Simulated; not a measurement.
**FeF3: one candidate structure**

Where does FeF3 go from the start given, Cu3Au (L1_2) type (Pm-3m, No. 221)?

Method: DFT PBE, scalar-relativistic, plane waves, PAW.

## Step 1: The structure to begin with

The structure is cubic, space group Pm-3m (No. 221). The conventional cell has a = 3.650 Å, b = 3.650 Å, c = 3.650 Å, α = 90.00°, β = 90.00°, γ = 90.00°. Fe (site symmetry m-3m) is surrounded by 12 F at 2.58 Å. F (site symmetry 4/mmm) is surrounded by 4 Fe at 2.58 Å and 8 F at 2.58 Å.

Structure file:

```xyz
4
Lattice="3.6498 0.0000 0.0000 0.0000 3.6498 0.0000 0.0000 0.0000 3.6498" Properties=species:S:1:pos:R:3 pbc="T T T"
Fe    0.0000    0.0000    0.0000
F     0.0000    1.8249    1.8249
F     1.8249    0.0000    1.8249
F     1.8249    1.8249    0.0000
```

## Step 2: Quick check of gap, pressure and forces

Contents of input.yaml:

```yaml
crystal:
  lattice:
    - [3.6497706457, 0.0, 0.0]
    - [0.0, 3.6497706457, 0.0]
    - [0.0, 0.0, 3.6497706457]
  atoms:
    - { symbol: Fe, position: [0.0, 0.0, 0.0], spin: 4.0 }
    - { symbol: F, position: [0.0, 0.5, 0.5] }
    - { symbol: F, position: [0.5, 0.0, 0.5] }
    - { symbol: F, position: [0.5, 0.5, 0.0] }
basis:
  ecutwfc: 420
kpoints:
  mp_grid: { grid: [6, 6, 6] }
hamiltonian:
  xc: pbe
scf:
  occupations: { method: gaussian, width: 0.1 }
  lower_state_search: "off"
output:
  forces: true
  stress: true
  eigenvalues: true
  populations: true
magnetization:
  spin_polarized: true
```

Command:

```
dft run input.yaml --threads 1 --pin off --max-ram 2560MiB --backend cpu --events-out ev --progress --plain --runs-dir out
```

Output, cut to the lines that bear on the results:

```text
Warning: RAYON_NUM_THREADS=1 ignored (pool sized by the plan → 1); use --threads N
[...]
Pseudopotentials: kind: paw
Pseudopotential: Fe, paw, valence charge 16, recommended cutoff 420 eV (normal), Fe.paw
Pseudopotential: F, paw, valence charge 7, recommended cutoff 420 eV (normal), F.paw
Functional definition: PBE
[...]
Crystal: 4 atoms, lattice volume = 48.618 Å³
Basis set: ecut = 420 eV, 949 PW (Γ), exchange–correlation on 50×50×50 points (8 copies of the dense FFT grid, shifted against one another)
Bands: 25, of which v1, the nominal top of the filled ones, is band 19 counted from 1 (18 counted from 0)
Symmetry: 48 space group operations
Space group: Pm-3m (ITA 221), of the structure as read, at distance tolerance 3.6e-5 Å
[...]
Fermi energy:    4.152638 eV
[...]
--- Forces (eV/Å), atoms counted from 1 ---
  atom   1  Fe    -0.00000000     0.00000000    -0.00000000
  atom   2  F      0.00000000     0.00000000     0.00000000
  atom   3  F      0.00000000    -0.00000000     0.00000000
  atom   4  F      0.00000000    -0.00000000    -0.00000000
[...]
--- Stress (GPa, compression-positive) ---
      -18.027807       0.000000      -0.000000
       -0.000000     -18.027807       0.000000
        0.000000       0.000000     -18.027807
  P = ⅓ Tr σ = -18.0278 GPa (-180.278 kbar)
--- Band table (eV; the first three rows and the last of 40) ---
[... band rows left out ...]
[...]
--- Löwdin populations: 4 sites ---
  site symbol       q [e]    m [muB]
     0     Fe     14.3838     4.0142
     1      F      7.4933     0.3231
     2      F      7.4933     0.3231
     3      F      7.4933     0.3231
  spilling = 0.003682 (of n_electrons = 37.000000)
```

Wall time 6.8 s (1 thread of Intel Xeon Platinum 8375C at 2.90GHz (Ice Lake), shared host); peak memory 0.36 GiB.

Site by site:

| atom | moment in the atom's sphere (μB) | Löwdin electrons |
| --- | --- | --- |
| Fe1 | 4.00 | 14.38 |
| F2 | 0.30 | 7.49 |
| F3 | 0.30 | 7.49 |
| F4 | 0.30 | 7.49 |

Read-out: pressure -18.0 GPa, largest force 0.00 eV/Å, gap on this mesh none (metal). Stress or forces are large, so a loose relaxation on a coarse mesh comes first.

## Step 3: Coarse relaxation

Contents of input.yaml:

```yaml
crystal:
  lattice:
    - [3.6497706457, 0.0, 0.0]
    - [0.0, 3.6497706457, 0.0]
    - [0.0, 0.0, 3.6497706457]
  atoms:
    - { symbol: Fe, position: [0.0, 0.0, 0.0], spin: 4.4 }
    - { symbol: F, position: [0.0, 0.5, 0.5], spin: 0.33 }
    - { symbol: F, position: [0.5, 0.0, 0.5], spin: 0.33 }
    - { symbol: F, position: [0.5, 0.5, 0.0], spin: 0.33 }
basis:
  ecutwfc: 420
kpoints:
  mp_grid: { grid: [6, 6, 6] }
hamiltonian:
  xc: pbe
scf:
  occupations: { method: gaussian, width: 0.1 }
  lower_state_search: "off"
output:
  forces: true
  stress: true
  eigenvalues: true
  populations: true
magnetization:
  spin_polarized: true
relax:
  adjacent_minimum: "off"
  f_tol: 0.04
  max_steps: 70
  cell: { stress_tol: 0.4 }
```

Command:

```
dft run input.yaml --threads 1 --pin off --max-ram 2560MiB --backend cpu --events-out ev --progress --plain --runs-dir out
```

Output:

```text
Warning: RAYON_NUM_THREADS=1 ignored (pool sized by the plan → 1); use --threads N
Engine: dft, x86_64-unknown-linux-gnu
[... 4 set-up lines as earlier in the session ...]
  parameter kappa = 0.804
  parameter beta = 0.06672455060314922
  exchange = pbe_x(kappa = kappa, mu = beta*pi^2/3)
  correlation = pbe_c(beta = beta)
Crystal: 4 atoms, lattice volume = 48.618 Å³
Basis set: ecut = 420 eV, 949 PW (Γ), exchange–correlation on 50×50×50 points (8 copies of the dense FFT grid, shifted against one another)
Bands: 26, of which v1, the nominal top of the filled ones, is band 19 counted from 1 (18 counted from 0)
[... 2 set-up lines as earlier in the session ...]
Magnetic group: BNS 221.92 (UNI 1594), of the structure as read, at distance tolerance 3.6e-5 Å
k-points: 20 of 216
Non-local potential: Fe, projectors of the file, l = 0: 3, l = 1: 2, l = 2: 3, l = 3: 1
Non-local potential: F, projectors of the file, l = 0: 2, l = 1: 2, l = 2: 1
PAW form: soft (Blöchl's): semilocal exchange-correlation on the pseudo side does not see the compensation charge
PAW one-centre angular grid: Fe, 590 points (default); XC on 64 Gauss nodes
PAW one-centre angular grid: F, 110 points (default); XC on 64 Gauss nodes
Initial density: superposition of atomic densities (chi_scale 0.1, normalization cell, long waves kept (reshape's long-wave potential 0.08 eV rms))
Starting moments: Σ|m| = 5.39 μB on 4 of 4 sites
Initial wavefunctions: pseudopotential atomic-orbital guess
Functional: x = pbe(κ = 0.804, μ = 0.2195149727645171), c = pbe(β = 0.06672455060314922)
SCF iter   1: F=—  HF=-6934.020461 eV  |F-HF|=—  |Δ(HF+E_count)|=         —  Δρ=5.89e-1 (↑2.06e-1 ↓5.89e-1)  dr2=2.76e2  dr2_m=2.58e1  M=1.047 μB ∫|m|=1.141 μB  β_m=0.30  ethr=3.10e-3  ⟨swp⟩=5.3  Hψ=4135  notcnv=0
preconditioner: auto → Kerker (q_TF=auto, 2.607 Å⁻¹)  [metal: Δε(μ)=0.069 eV  Ē_g=14.545 eV  σ=0.100 eV  W_gap=0.34  n_scr=18 (ndim 8)  ℏωp=28.7 eV  f_vac=0.010  D(μ)=4.48/eV (n_scr^D=56)]
spin=Collinear: Kerker preconditioning applied to the charge; magnetization (m = ρ↑ − ρ↓) channel mixes plain (no charge-response kernel on spin).
SCF iter   2: F=—  HF=-6906.911293 eV  |F-HF|=—  |Δ(HF+E_count)|=    2.71e1  Δρ=2.33e-1 (↑9.40e-2 ↓2.33e-1)  dr2=2.90e1  dr2_m=3.98e0  M=5.000 μB ∫|m|=5.024 μB  β_m=0.30  ethr=3.10e-3  ⟨swp⟩=4.0  Hψ=3273  notcnv=0  defer=67
preconditioner: auto → Resta (q_TF=auto, 2.607 Å⁻¹)  ε∞=4.6  [insulator: Δε(μ)=0.941 eV  Ē_g=15.016 eV  σ=0.100 eV  W_gap=1.00  n_scr=18 (ndim 8)  ℏωp=28.7 eV  f_vac=0.000  D(μ)=0.00/eV (n_scr^D=0)  ε∞_Penn≈4.6]
spin=Collinear: Resta preconditioning applied to the charge; magnetization (m = ρ↑ − ρ↓) channel mixes plain (no charge-response kernel on spin).
SCF iter   3: F=—  HF=-6901.704398 eV  |F-HF|=—  |Δ(HF+E_count)|=    5.21e0  Δρ=1.50e-1 (↑4.75e-2 ↓1.50e-1)  dr2=1.00e1  dr2_m=2.38e0  M=5.000 μB ∫|m|=5.013 μB  β_m=0.30  ethr=3.10e-3  ⟨swp⟩=3.0  Hψ=2547  notcnv=0  defer=74
SCF iter   4: F=—  HF=-6901.316994 eV  |F-HF|=—  |Δ(HF+E_count)|=   3.87e-1  Δρ=2.22e-1 (↑3.94e-2 ↓2.22e-1)  dr2=3.82e1  dr2_m=3.81e0  M=4.060 μB ∫|m|=4.061 μB  β_m=0.30  ethr=3.10e-3  ⟨swp⟩=3.0  Hψ=2510  notcnv=0  defer=71
SCF iter   5: F=—  HF=-6900.990338 eV  |F-HF|=—  |Δ(HF+E_count)|=   3.27e-1  Δρ=1.22e-1 (↑4.18e-2 ↓1.22e-1)  dr2=4.18e0  dr2_m=2.79e0  M=5.000 μB ∫|m|=5.022 μB  β_m=0.30  ethr=3.10e-3  ⟨swp⟩=2.8  Hψ=1708  notcnv=0  defer=71
SCF iter   6: F=—  HF=-6901.608647 eV  |F-HF|=—  |Δ(HF+E_count)|=   6.18e-1  Δρ=1.12e-1 (↑2.04e-2 ↓1.12e-1)  dr2=6.04e0  dr2_m=1.68e0  M=5.000 μB ∫|m|=5.024 μB  β_m=0.30  ethr=3.10e-3  ⟨swp⟩=1.5  Hψ=1503  notcnv=0  defer=74
SCF iter   7: F=—  HF=-6901.551073 eV  |F-HF|=—  |Δ(HF+E_count)|=   5.76e-2  Δρ=9.07e-2 (↑1.56e-2 ↓9.07e-2)  dr2=5.26e0  dr2_m=8.43e-1  M=5.000 μB ∫|m|=5.019 μB  β_m=0.30  ethr=3.10e-3  ⟨swp⟩=2.0  Hψ=1126  notcnv=0  defer=74
SCF iter   8: F=—  HF=-6901.271674 eV  |F-HF|=—  |Δ(HF+E_count)|=   2.79e-1  Δρ=6.67e-2 (↑1.68e-2 ↓6.67e-2)  dr2=3.47e0  dr2_m=3.55e-1  M=5.000 μB ∫|m|=5.013 μB  β_m=0.30  ethr=3.10e-3  ⟨swp⟩=2.0  Hψ=1312  notcnv=0  defer=74
Mixer restart at iter 8: flushing history
spin-set hold released at iteration 8 (site moments contracting): the magnetisation degrees of freedom join the quasi-Newton model from the next iteration; the mixer history was flushed
SCF iter   9: F=—  HF=-6901.919687 eV  |F-HF|=—  |Δ(HF+E_count)|=   6.48e-1  Δρ=2.90e-1 (↑6.04e-2 ↓2.90e-1)  dr2=5.58e1  dr2_m=7.74e0  M=3.456 μB ∫|m|=3.469 μB  β_m=0.18  ethr=3.10e-3  ⟨swp⟩=3.2  Hψ=1818  notcnv=0  defer=74  recentre
SCF iter  10: F=—  HF=-6901.072888 eV  |F-HF|=—  |Δ(HF+E_count)|=   8.47e-1  Δρ=5.25e-2 (↑1.36e-2 ↓5.25e-2)  dr2=2.08e0  dr2_m=2.45e-1  M=5.000 μB ∫|m|=5.011 μB  β_m=0.05  ethr=3.10e-3  ⟨swp⟩=2.8  Hψ=1894  notcnv=0  defer=42
SCF iter  11: F=—  HF=-6900.978178 eV  |F-HF|=—  |Δ(HF+E_count)|=   9.47e-2  Δρ=3.90e-2 (↑1.20e-2 ↓3.90e-2)  dr2=1.15e0  dr2_m=1.44e-1  M=5.000 μB ∫|m|=5.008 μB  β_m=0.27  ethr=3.10e-3  ⟨swp⟩=1.5  Hψ=1408  notcnv=0  defer=42
SCF iter  12: F=—  HF=-6900.915572 eV  |F-HF|=—  |Δ(HF+E_count)|=   6.26e-2  Δρ=1.31e-2 (↑9.78e-3 ↓1.31e-2)  dr2=1.26e-1  dr2_m=3.28e-2  M=5.000 μB ∫|m|=5.005 μB  β_m=0.39  ethr=3.10e-3  ⟨swp⟩=1.5  Hψ=1068  notcnv=0  defer=42
SCF iter  13: F=—  HF=-6900.924908 eV  |F-HF|=—  |Δ(HF+E_count)|=   9.34e-3  Δρ=1.30e-2 (↑5.47e-3 ↓1.30e-2)  dr2=1.49e-1  dr2_m=1.64e-2  M=5.000 μB ∫|m|=5.011 μB  β_m=0.37  ethr=3.39e-4  ⟨swp⟩=1.4  Hψ=1234  notcnv=0  defer=53
SCF iter  14: F=—  HF=-6900.935558 eV  |F-HF|=—  |Δ(HF+E_count)|=   1.06e-2  Δρ=2.96e-2 (↑1.01e-3 ↓2.96e-2)  dr2=4.36e-1  dr2_m=1.01e-1  M=5.000 μB ∫|m|=5.014 μB  β_m=0.47  ethr=3.39e-4  ⟨swp⟩=1.1  Hψ=987  notcnv=0  defer=53  recentre
SCF iter  15: F=—  HF=-6900.929923 eV  |F-HF|=—  |Δ(HF+E_count)|=   5.63e-3  Δρ=1.97e-2 (↑1.14e-3 ↓1.97e-2)  dr2=1.83e-1  dr2_m=4.65e-2  M=5.000 μB ∫|m|=5.014 μB  β_m=0.46  ethr=3.39e-4  ⟨swp⟩=1.0  Hψ=991  notcnv=0  defer=53
SCF iter  16: F=—  HF=-6900.931628 eV  |F-HF|=—  |Δ(HF+E_count)|=   1.70e-3  Δρ=1.98e-2 (↑3.55e-4 ↓1.98e-2)  dr2=2.03e-1  dr2_m=4.40e-2  M=5.000 μB ∫|m|=5.016 μB  β_m=0.35  ethr=3.39e-4  ⟨swp⟩=1.0  Hψ=982  notcnv=0  defer=53
SCF iter  17: F=—  HF=-6900.926731 eV  |F-HF|=—  |Δ(HF+E_count)|=   4.90e-3  Δρ=4.44e-3 (↑4.36e-4 ↓4.44e-3)  dr2=9.50e-3  dr2_m=2.07e-3  M=5.000 μB ∫|m|=5.021 μB  β_m=0.32  ethr=3.39e-4  ⟨swp⟩=1.4  Hψ=1049  notcnv=0  defer=53
SCF iter  18: F=—  HF=-6900.927785 eV  |F-HF|=—  |Δ(HF+E_count)|=   1.05e-3  Δρ=8.65e-3 (↑3.50e-4 ↓8.65e-3)  dr2=3.86e-2  dr2_m=8.00e-3  M=5.000 μB ∫|m|=5.021 μB  β_m=0.32  ethr=2.57e-5  ⟨swp⟩=1.1  Hψ=1243  notcnv=0  defer=49
SCF iter  19: F=—  HF=-6900.927188 eV  |F-HF|=—  |Δ(HF+E_count)|=   5.97e-4  Δρ=4.17e-3 (↑9.53e-5 ↓4.17e-3)  dr2=9.12e-3  dr2_m=1.88e-3  M=5.000 μB ∫|m|=5.020 μB  β_m=0.66  ethr=2.57e-5  ⟨swp⟩=1.0  Hψ=988  notcnv=0  defer=49
SCF iter  20: F=—  HF=-6900.926952 eV  |F-HF|=—  |Δ(HF+E_count)|=   2.35e-4  Δρ=9.76e-4 (↑3.66e-5 ↓9.76e-4)  dr2=5.10e-4  dr2_m=1.01e-4  M=5.000 μB ∫|m|=5.019 μB  β_m=0.71  ethr=2.46e-5  ⟨swp⟩=1.0  Hψ=988  notcnv=0  defer=49
SCF iter  21: F=—  HF=-6900.926944 eV  |F-HF|=—  |Δ(HF+E_count)|=   8.62e-6  Δρ=2.31e-4 (↑1.08e-5 ↓2.31e-4)  dr2=2.94e-5  dr2_m=5.92e-6  M=5.000 μB ∫|m|=5.019 μB  β_m=0.68  ethr=1.38e-6  ⟨swp⟩=1.0  Hψ=988  notcnv=0  defer=49
SCF iter  22: F=—  HF=-6900.926948 eV  |F-HF|=—  |Δ(HF+E_count)|=   4.26e-6  Δρ=3.55e-5 (↑4.06e-6 ↓3.55e-5)  dr2=7.82e-7  dr2_m=1.31e-7  M=5.000 μB ∫|m|=5.019 μB  β_m=0.84  ethr=7.94e-8  ⟨swp⟩=1.0  Hψ=989  notcnv=0  defer=49
SCF iter  23: F=—  HF=-6900.926948 eV  |F-HF|=—  |Δ(HF+E_count)|=   2.40e-8  Δρ=2.55e-5 (↑2.09e-6 ↓2.55e-5)  dr2=3.97e-7  dr2_m=6.62e-8  M=5.000 μB ∫|m|=5.019 μB  β_m=0.72  ethr=2.11e-9  ⟨swp⟩=1.0  Hψ=988  notcnv=0  defer=49
iter 24 did not close the SCF: its close was put off until two iterations running show no level that it waits for move by more than its bar (scf_convergence_deferred on its scf_iter line)
SCF iter  24: F=-6900.926948 eV  HF=-6900.926948 eV  |F-HF|=2.64e-8  |Δ(HF+E_count)|=   5.40e-9  Δρ=7.37e-6 (↑1.07e-6 ↓7.37e-6)  dr2=3.06e-8  dr2_m=5.56e-9  M=5.000 μB ∫|m|=5.019 μB  β_m=0.71  ethr=2.70e-10  ⟨swp⟩=7.2  Hψ=4053  notcnv=0
iter 25 did not close the SCF: its close was put off until two iterations running show no level that it waits for move by more than its bar (scf_convergence_deferred on its scf_iter line)
SCF iter  25: F=-6900.926948 eV  HF=-6900.926948 eV  |F-HF|=5.62e-9  |Δ(HF+E_count)|=  2.27e-10  Δρ=3.37e-6 (↑3.47e-7 ↓3.37e-6)  dr2=6.44e-9  dr2_m=1.11e-9  M=5.000 μB ∫|m|=5.019 μB  β_m=0.73  ethr=8.26e-11  ⟨swp⟩=1.0  Hψ=2188  notcnv=0
SCF iter  26: F=-6900.926948 eV  HF=-6900.926948 eV  |F-HF|=3.27e-9  |Δ(HF+E_count)|=  3.18e-11  Δρ=2.54e-6 (↑1.14e-7 ↓2.54e-6)  dr2=3.59e-9  dr2_m=6.96e-10  M=5.000 μB ∫|m|=5.019 μB  ethr=1.74e-11  ⟨swp⟩=1.2  Hψ=2201  notcnv=0
SCF 1 converged in 26 iterations: F = -6900.926948 eV  dr2 = 3.59e-9
relax step   1: F+E_penalty+E_count = -6900.92694808 eV  Δ(F+E_penalty+E_count) = +0.000e0 eV  max|allowed force component| = 2.105e-29 eV/Å  Δτ_max = 0.0000 Å  P = -18.027 GPa  Ω = 48.618 Å³  (26 SCF iters, dr2 threshold 1.00e-7 eV, accepted)
[... from here on, the SCF cycles and remarks between the steps are left out ...]
relax step   2: F+E_penalty+E_count = -6901.58449979 eV  Δ(F+E_penalty+E_count) = -6.576e-1 eV  max|allowed force component| = 3.599e-30 eV/Å  Δτ_max = 0.0000 Å  P = -10.039 GPa  Ω = 41.849 Å³  energy of the carried Pulay correction = +3.793e-2 eV  (11 SCF iters, dr2 threshold 4.00e-7 eV, accepted)
relax step   3: F+E_penalty+E_count = -6901.69969978 eV  Δ(F+E_penalty+E_count) = -1.152e-1 eV  max|allowed force component| = 5.604e-30 eV/Å  Δτ_max = 0.0000 Å  P = +9.133 GPa  Ω = 35.647 Å³  energy of the carried Pulay correction = +7.805e-2 eV  (12 SCF iters, dr2 threshold 4.00e-7 eV, accepted)
relax step   4: F+E_penalty+E_count = -6901.74007381 eV  Δ(F+E_penalty+E_count) = -4.037e-2 eV  max|allowed force component| = 2.317e-30 eV/Å  Δτ_max = 0.0000 Å  P = -1.468 GPa  Ω = 38.355 Å³  energy of the carried Pulay correction = +5.983e-2 eV  (12 SCF iters, dr2 threshold 4.00e-7 eV, accepted)
relax step   5: F+E_penalty+E_count = -6901.74506970 eV  Δ(F+E_penalty+E_count) = -4.996e-3 eV  max|allowed force component| = 4.667e-29 eV/Å  Δτ_max = 0.0000 Å  P = -0.011 GPa  Ω = 37.909 Å³  energy of the carried Pulay correction = +6.275e-2 eV  (8 SCF iters, dr2 threshold 4.00e-7 eV, accepted)
relax step   6: F+E_penalty+E_count = -6901.72796829 eV  Δ(F+E_penalty+E_count) = +1.710e-2 eV  max|allowed force component| = 3.872e-29 eV/Å  Δτ_max = 0.0000 Å  P = -1.058 GPa  Ω = 37.909 Å³  stress off target by 1.06e0 GPa  SCF on the basis re-selected at this cell (its energy is not comparable with the rows above)  (9 SCF iters)
relax step   7: F+E_penalty+E_count = -6901.73075882 eV  Δ(F+E_penalty+E_count) = -2.791e-3 eV  max|allowed force component| = 3.859e-29 eV/Å  Δτ_max = 0.0000 Å  P = +0.069 GPa  Ω = 37.607 Å³  energy of the carried Pulay correction = +1.849e-3 eV  (8 SCF iters, dr2 threshold 4.00e-7 eV, accepted)
relax step   8: F+E_penalty+E_count = -6901.72823435 eV  Δ(F+E_penalty+E_count) = +2.524e-3 eV  max|allowed force component| = 6.968e-29 eV/Å  Δτ_max = 0.0000 Å  P = -0.018 GPa  Ω = 37.607 Å³  stress off target by 1.75e-2 GPa  SCF on the basis re-selected at this cell (its energy is not comparable with the rows above)  (7 SCF iters)
basis re-selected at this cell: Δ(F+E_penalty+E_count) = +2.524e-3 eV, ΔP = -0.086 GPa vs the last step (what re-selecting the basis moved, of the pressure what is left beyond the Pulay correction that the steps carried, after the strain that the cell walked since its last selection, with what the two solves' SCF thresholds leave and, on support functions, any second-order correction that the steps lacked; it is no measure of the basis error at this ecutwfc). This SCF's stress stands 1.75e-2 GPa from its target on what of the cell is left free (relax.cell.stress_tol is 4.00e-1 GPa) and its largest allowed force component is 6.97e-29 eV/Å (relax.f_tol is 4.00e-2 eV/Å): within both
SCF converged after 7 iterations
Magnetization: 5.0000 μB (21.0000 up, 16.0000 down)
Absolute magnetization: 5.0084 μB (∫|ρ↑−ρ↓|, with the PAW one-centre terms)
Spin contamination: 0.0040 ħ² per cell (⟨S²⟩ above its minimum at these occupations)
Per-site moments (μB) at R_I (Å): [(4.024412734000997, 0.9772313970191021), (0.27871993093420555, 0.9772313970191021), (0.27871993093420544, 0.9772313970191021), (0.27871993093420505, 0.9772313970191021)]
Free energy (F): -6901.728234 eV
Harris-Foulkes:  -6901.728234 eV  (|F-HF|=3.82e-11)
Internal energy: -6901.714724 eV  (E = F + TS)
E sigma→0 (E₀):  -6901.721479 eV
Entropy (-TS):   -0.013510 eV (-3.378 meV/atom)
Fermi energy:    7.800785 eV
--- Per-component energies (eV) ---
  E_band       = -415.407048
  E_kinetic    = 947.622270
  E_local      = -3760.902975  (includes V_loc(G=0)·N_el)
  E_nonlocal   = 450.300336
  E_hartree    = 1447.527141
  E_xc         = -350.381663
  E_vxc        = -449.457887  (∫ρ·V_xc dr)
  E_paw        = -1969.402841  (= ΣΔE_a)
  E_vpaw       = -498.029571  (= ΣTr[D̂ρ^β])
  E_aug_tail   = 0.006329  (compensation charges beyond the density's cutoff)
  E_ewald      = -3666.483322
  E_smearing   = -0.013510  (= −TS)
  E_closure    = -0.000000  (closes the sum)
  Σ components = -6901.728234   (vs F -6901.728234, Δ=0.00e0)
--- Forces (eV/Å), atoms counted from 1 ---
  atom   1  Fe     0.00000000     0.00000000     0.00000000
  atom   2  F     -0.00000000     0.00000000    -0.00000000
  atom   3  F      0.00000000     0.00000000    -0.00000000
  atom   4  F     -0.00000000    -0.00000000     0.00000000
  max |Σ_I F_I| component: 5.78e-29 eV/Å
--- Stress (GPa, compression-positive) ---
       -0.017536      -0.000000       0.000000
       -0.000000      -0.017536       0.000000
        0.000000       0.000000      -0.017536
  P = ⅓ Tr σ = -0.0175 GPa (-0.175 kbar)
--- Band table (eV; the first three rows and the last of 40) ---
  k-point 0 ↑: bands = ["-83.3770", "-49.3380", "-49.3380", "-49.3380", "-15.1893", "-12.9169", "-12.9169", "2.9520", "2.9520", "2.9520", "3.3967", "3.3967", "3.6459", "3.6459", "3.6459", "5.3989", "5.3989", "5.3989", "7.1375", "7.1375", "7.1375", "10.3163", "22.8747", "22.8747", "23.5815", "23.5815"]
[... 3 lines left out ...]
--- Relaxed structure (6 steps of the walk, 6 accepted, 2 SCFs on fresh bases) ---
  F+E_penalty+E_count = -6901.72823435 eV   max|allowed force component| = 6.968e-29 eV/Å   (the final SCF, on the basis selected at the relaxed cell)
  cell:  # Å, volume = 37.6067 Å³
    - [3.3503367157362938, 7.543225615516674e-34, -2.9851914138002156e-33]
    - [7.543225615516674e-34, 3.3503367157362938, 1.0271626370065257e-33]
    - [-3.241982073051847e-33, 1.0271626370065257e-33, 3.3503367157362938]
  atoms:
    - { symbol: Fe, position: [3.352999693124425e-35, 1.0306351515735596e-35, -1.3741802020973129e-36] }
    - { symbol: F, position: [9.344425374228063e-36, 0.5000000000000001, 0.5000000000000001] }
    - { symbol: F, position: [0.5000000000000001, -2.3361063435762384e-36, 0.5000000000000001] }
    - { symbol: F, position: [0.5000000000000001, 0.5000000000000001, 3.0231964445994086e-36] }
--- Löwdin populations: 4 sites ---
  site symbol       q [e]    m [muB]
     0     Fe     14.3495     4.0537
     1      F      7.5045     0.3088
     2      F      7.5045     0.3088
     3      F      7.5045     0.3088
  spilling = 0.003701 (of n_electrons = 37.000000)
```

Wall time 29 s (1 thread of Intel Xeon Platinum 8375C at 2.90GHz (Ice Lake), shared host); peak memory 0.38 GiB.

Step by step:

| step | energy from step 1 (eV/cell) | largest force component (eV/Å) | pressure (GPa) | volume (Å³) |
| --- | --- | --- | --- | --- |
| 1 | 0.0000 | 0.0000 | -18.03 | 48.62 |
| 2 | -0.6576 | 0.0000 | -10.04 | 41.85 |
| 3 | -0.7728 | 0.0000 | 9.13 | 35.65 |
| 4 | -0.8131 | 0.0000 | -1.47 | 38.35 |
| 5 | -0.8181 | 0.0000 | -0.01 | 37.91 |
| 6 | -0.8010 | 0.0000 | -1.06 | 37.91 |
| 7 | -0.8038 | 0.0000 | 0.07 | 37.61 |
| 8 | -0.8013 | 0.0000 | -0.02 | 37.61 |

Step 1 is the start. Steps 6, 8 each repeat the geometry before them on a plane-wave basis chosen anew, so the energy can jump there without any move.

|  | before | after | change |
| --- | --- | --- | --- |
| a (Å) | 3.650 | 3.350 | -8.2 % |
| b (Å) | 3.650 | 3.350 | -8.2 % |
| c (Å) | 3.650 | 3.350 | -8.2 % |
| volume (Å³/atom) | 12.15 | 9.40 | -22.6 % |
| shortest distance (Å) | 2.581 | 2.369 | -8.2 % |
| space group (0.01 Å) | Pm-3m | Pm-3m | same |

Forces and stress were held to the start's 48 operations: a distortion of lower symmetry was not tested.

Site by site:

```csv
atom,moment in the atom's sphere (μB),Löwdin electrons
Fe1,4.02,14.35
F2,0.28,7.50
F3,0.28,7.50
F4,0.28,7.50
```

(Continued in part 2 of 3.)
